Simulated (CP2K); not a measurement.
# CH5InO2 (SMILES [CH3][In]([OH])[OH]): BLYP-D3(BJ)/DZVP-MOLOPT-SR-GTH (core potential)

What is the vertical ionisation energy of CH5InO2 at BLYP-D3(BJ)/DZVP-MOLOPT-SR-GTH (core potential)? 

The calculation is run with CP2K 2026.2.

## (1) The structure to begin with

CH5InO2 has 9 atoms, charge 0, and is taken as a singlet. As SMILES, `[CH3][In]([OH])[OH]`. Geometry: relaxed at PBE0-D4/def2-TZVP. This is one conformer, not always the lowest.

Bond lengths: C1–In2 2.127 Å, In2–O3 1.981 Å, In2–O4 1.993 Å, C1–H5 1.090 Å, C1–H6 1.090 Å, C1–H7 1.089 Å, O3–H8 0.961 Å, O4–H9 0.959 Å. Some angles: C1–In2–O3 124.7°, C1–In2–O4 129.1°, O3–In2–O4 106.2°, In2–C1–H5 109.8°, In2–C1–H6 109.5°, In2–C1–H7 109.4°, In2–O3–H8 111.0°, In2–O4–H9 114.4°, H5–C1–H6 109.0°, H5–C1–H7 109.7°.

## (2) A single-point energy at BLYP-D3(BJ)/DZVP-MOLOPT-SR-GTH (core potential)

The input, mol.inp:

```
&GLOBAL
  PROJECT mol
  RUN_TYPE ENERGY
  PRINT_LEVEL MEDIUM
&END
&FORCE_EVAL
  METHOD Quickstep
  &DFT
    BASIS_SET_FILE_NAME BASIS_MOLOPT
    POTENTIAL_FILE_NAME GTH_POTENTIALS
    &QS
      METHOD GPW
      EPS_DEFAULT 1.0E-10
    &END
    &MGRID
      CUTOFF 400
      REL_CUTOFF 50
      NGRIDS 4
    &END
    &POISSON
      PERIODIC NONE
      POISSON_SOLVER MULTIPOLE
    &END
    &SCF
      SCF_GUESS ATOMIC
      EPS_SCF 1.0E-06
      MAX_SCF 100
      ADDED_MOS 3
      &DIAGONALIZATION
        ALGORITHM STANDARD
      &END
      &MIXING
        METHOD BROYDEN_MIXING
        ALPHA 0.4
        NBUFFER 8
      &END
    &END
    &XC
      &XC_FUNCTIONAL BLYP
      &END
      &VDW_POTENTIAL
        POTENTIAL_TYPE PAIR_POTENTIAL
        &PAIR_POTENTIAL
          TYPE DFTD3(BJ)
          PARAMETER_FILE_NAME dftd3.dat
          REFERENCE_FUNCTIONAL BLYP
          R_CUTOFF 15
        &END
      &END
    &END
    &PRINT
      &MOMENTS
        PERIODIC F
        REFERENCE COM
        MAX_MOMENT 1
      &END
      &MO ON
        ENERGIES T
        OCCUPATION_NUMBERS T
        NDIGITS 6
        &EACH
          QS_SCF 0
        &END
        ADD_LAST NUMERIC
      &END
      &HIRSHFELD OFF
      &END
    &END
  &END
  &SUBSYS
    &CELL
      ABC 10 11.2 11.3
      PERIODIC NONE
    &END
    &COORD
      C      4.981550     6.673750     4.320650
      In     5.191050     5.417450     6.024650
      O      6.508950     3.947550     6.187750
      O      4.169550     5.440650     7.735450
      H      3.941750     6.682750     3.994050
      H      5.280250     7.689850     4.579150
      H      5.615650     6.302450     3.517050
      H      6.433650     3.510150     7.039950
      H      3.491050     6.117250     7.782950
    &END
    &KIND C
      BASIS_SET DZVP-MOLOPT-SR-GTH-q4
      POTENTIAL GTH-BLYP-q4
    &END
    &KIND In
      BASIS_SET DZVP-MOLOPT-SR-GTH-q13
      POTENTIAL GTH-BLYP-q13
    &END
    &KIND O
      BASIS_SET DZVP-MOLOPT-SR-GTH-q6
      POTENTIAL GTH-BLYP-q6
    &END
    &KIND H
      BASIS_SET DZVP-MOLOPT-SR-GTH-q1
      POTENTIAL GTH-BLYP-q1
    &END
  &END
&END
```

Run with:

```
$ OMP_NUM_THREADS=1 cp2k.psmp -i mol.inp -o mol.out
```

Log:

```text
CP2K| version string:                                       CP2K version 2026.2
[...]
 GLOBAL| Method name                                                        CP2K
[...]
 GLOBAL| Run type                                                         ENERGY
[...]
 DFT| Spin restricted Kohn-Sham (RKS) calculation                            RKS
 DFT| Multiplicity                                                             1
[...]
 DFT| Charge                                                                   0
[...]
 FUNCTIONAL| BECKE88:
 FUNCTIONAL| LYP:
[...]
 QS| Method:                                                                 GPW
[...]
 QS| Density cutoff [a.u.]:                                                200.0
[...]
 QS| Relative density cutoff [a.u.]:                                        25.0
[...]
                             - Atoms:                                          9
[...]
                             - Spherical basis functions:                     89
[...]
 Number of electrons:                                                         34
[...]
     1 NoMix/Diag. 0.40E+00    1.1     1.33884326       -96.0108349931 -9.60E+01
[...]
    23 Broy./Diag. 0.40E+00    1.6     0.00000033       -96.7912923986  1.53E-06
  *** SCF run converged in    23 steps ***
[...]
  Overlap energy of the core charge distribution:               0.00000098706823
  Self energy of the core charge distribution:               -193.79367621836147
  Core Hamiltonian energy:                                     58.88549446824400
  Hartree energy:                                              56.04162131341896
  Exchange-correlation energy:                                -17.91381942361847
  Dispersion energy:                                           -0.01091352538857
  Total energy:                                               -96.79129239863734
[...]
                     Mulliken Population Analysis
 #  Atom  Element  Kind  Atomic population                           Net charge
       1     C        1          4.286180                             -0.286180
       2     In       2         12.236128                              0.763872
       3     O        3          6.436297                             -0.436297
       4     O        3          6.434034                             -0.434034
       5     H        4          0.941824                              0.058176
       6     H        4          0.941634                              0.058366
       7     H        4          0.939351                              0.060649
       8     H        4          0.885501                              0.114499
       9     H        4          0.899050                              0.100950
 # Total charge                             34.000000                  0.000000
[...]
  Dipole moment [Debye]
    X= -0.1335335E+01 Y=  0.2248287E+01 Z= -0.1430887E+01  Total=      2.9808305
 ENERGY| Total FORCE_EVAL ( QS ) energy [hartree]            -96.791292398637339
[...]
```

Run time: 37 s. Hardware: 1 thread of Arm Neoverse V2, shared host; peak memory 1.7 GiB.

## (3) The doublet cation

The input, molecule.xyz:

```xyz
9

C     -0.086600     0.920200    -1.366200
In     0.122900    -0.336100     0.337800
O      1.440800    -1.806000     0.500900
O     -0.898600    -0.312900     2.048600
H     -1.126400     0.929200    -1.692800
H      0.212100     1.936300    -1.107700
H      0.547500     0.548900    -2.169800
H      1.365500    -2.243400     1.353100
H     -1.577100     0.363700     2.096100
```

The input, molecule.inp:

```
&GLOBAL
  PROJECT molecule
  RUN_TYPE ENERGY
  PRINT_LEVEL MEDIUM
&END GLOBAL
&FORCE_EVAL
  METHOD Quickstep
  &DFT
    BASIS_SET_FILE_NAME BASIS_MOLOPT
    POTENTIAL_FILE_NAME GTH_POTENTIALS
    CHARGE 1
    MULTIPLICITY 2
    LSD T
    &QS
      METHOD GPW
      EPS_DEFAULT 1.0E-10
    &END QS
    &MGRID
      CUTOFF 400
      REL_CUTOFF 50
      NGRIDS 4
    &END MGRID
    &POISSON
      PERIODIC NONE
      POISSON_SOLVER MULTIPOLE
    &END POISSON
    &SCF
      SCF_GUESS ATOMIC
      EPS_SCF 1.0E-05
      MAX_SCF 40
      &OT ON
        MINIMIZER DIIS
        PRECONDITIONER FULL_ALL
      &END OT
      &OUTER_SCF
        EPS_SCF 1.0E-05
        MAX_SCF 2
      &END OUTER_SCF
    &END SCF
    ! exchange and correlation
    &XC
      &XC_FUNCTIONAL BLYP
      &END XC_FUNCTIONAL
      &VDW_POTENTIAL
        POTENTIAL_TYPE PAIR_POTENTIAL
        &PAIR_POTENTIAL
          TYPE DFTD3(BJ)
          PARAMETER_FILE_NAME dftd3.dat
          REFERENCE_FUNCTIONAL BLYP
          R_CUTOFF 15
        &END PAIR_POTENTIAL
      &END VDW_POTENTIAL
    &END XC
    &PRINT
      &MOMENTS
        PERIODIC F
        REFERENCE COM
        MAX_MOMENT 1
      &END MOMENTS
      &MO_CUBES
        NLUMO 2
        NHOMO -1
        WRITE_CUBE F
      &END MO_CUBES
      &HIRSHFELD OFF
      &END HIRSHFELD
    &END PRINT
  &END DFT
  &SUBSYS
    &CELL
      ABC [angstrom] 10 11.2 11.3
      PERIODIC NONE
    &END CELL
    &TOPOLOGY
      COORD_FILE_NAME molecule.xyz
      COORD_FILE_FORMAT XYZ
      &CENTER_COORDINATES
      &END CENTER_COORDINATES
    &END TOPOLOGY
    &KIND C
      BASIS_SET DZVP-MOLOPT-SR-GTH-q4
      POTENTIAL GTH-BLYP-q4
    &END KIND
    &KIND In
      BASIS_SET DZVP-MOLOPT-SR-GTH-q13
      POTENTIAL GTH-BLYP-q13
    &END KIND
    &KIND O
      BASIS_SET DZVP-MOLOPT-SR-GTH-q6
      POTENTIAL GTH-BLYP-q6
    &END KIND
    &KIND H
      BASIS_SET DZVP-MOLOPT-SR-GTH-q1
      POTENTIAL GTH-BLYP-q1
    &END KIND
  &END SUBSYS
&END FORCE_EVAL
```

Run with:

```
$ OMP_NUM_THREADS=1 cp2k.psmp -i molecule.inp -o molecule.out
```

Log, cut to the lines that bear on the results:

```text
CP2K| version string:                                       CP2K version 2026.2
[...]
 GLOBAL| Method name                                                        CP2K
[...]
 GLOBAL| Run type                                                         ENERGY
[...]
 DFT| Spin unrestricted (spin-polarized) Kohn-Sham calculation               UKS
 DFT| Multiplicity                                                             2
[...]
 DFT| Charge                                                                   1
[...]
 FUNCTIONAL| BECKE88:
 FUNCTIONAL| LYP:
[...]
 QS| Method:                                                                 GPW
[...]
 QS| Density cutoff [a.u.]:                                                200.0
[...]
 QS| Relative density cutoff [a.u.]:                                        25.0
[...]
                             - Atoms:                                          9
[...]
                             - Spherical basis functions:                     89
[...]
 Number of electrons:                                                         17
[...]
     1 OT DIIS     0.15E+00    2.3     0.10610578       -92.9835712312 -9.30E+01
[...]
    39 OT DIIS     0.15E+00    2.7     0.00000925       -96.4395775741 -1.32E-07
  *** SCF run converged in    39 steps ***
[...]
  Overlap energy of the core charge distribution:               0.00000098706823
  Self energy of the core charge distribution:               -193.79367621836147
  Core Hamiltonian energy:                                     58.61443054720195
  Hartree energy:                                              56.33626913813274
  Exchange-correlation energy:                                -17.58568850277226
  Dispersion energy:                                           -0.01091352538857
  Total energy:                                               -96.43957757411938
[...]
                     Mulliken Population Analysis
 #  Atom  Element  Kind  Atomic population (alpha,beta) Net charge  Spin moment
       1     C        1         2.161721     2.020557    -0.182278     0.141164
       2     In       2         5.991771     6.001528     1.006701    -0.009757
       3     O        3         3.325528     2.895881    -0.221410     0.429647
[...]
  Dipole moment [Debye]
    X= -0.1396308E+01 Y=  0.1815843E+01 Z= -0.5052396E+00  Total=      2.3456827
[...]
 HOMO - LUMO gap [eV] :    0.176916
 ENERGY| Total FORCE_EVAL ( QS ) energy [hartree]            -96.439577574119383
[...]
```

It took 3.5 min on 1 thread of Arm Neoverse V2, shared host; peak memory 1.2 GiB.

## (4) Summary of results

At BLYP-D3(BJ)/DZVP-MOLOPT-SR-GTH (core potential):

| quantity | value |
| --- | --- |
| singlet CH5InO2: total energy | -96.79129 Eh |
| singlet CH5InO2: dipole moment | 2.98 D |
| singlet CH5InO2: HOMO energy | -6.36 eV |
| singlet CH5InO2: LUMO energy | -1.64 eV |
| singlet CH5InO2: HOMO–LUMO gap | 4.73 eV |
| singlet CH5InO2: dispersion energy | -28.65 kJ/mol |
| doublet cation: total energy | -96.43958 Eh |
| doublet cation: HOMO energy (highest over α and β) | -12.82 eV |
| doublet cation: LUMO energy (lowest over α and β) | -12.64 eV |
| doublet cation: dispersion energy | -28.65 kJ/mol |
| doublet cation: ⟨S²⟩ | 0.759 |
| vertical ionisation energy (to the doublet cation) | 9.571 eV |

What this shows: The vertical ionisation energy comes to 9.57 eV (923 kJ/mol). −ε(HOMO) before ionisation, 6.36 eV, is 3.21 eV below this ionisation energy.
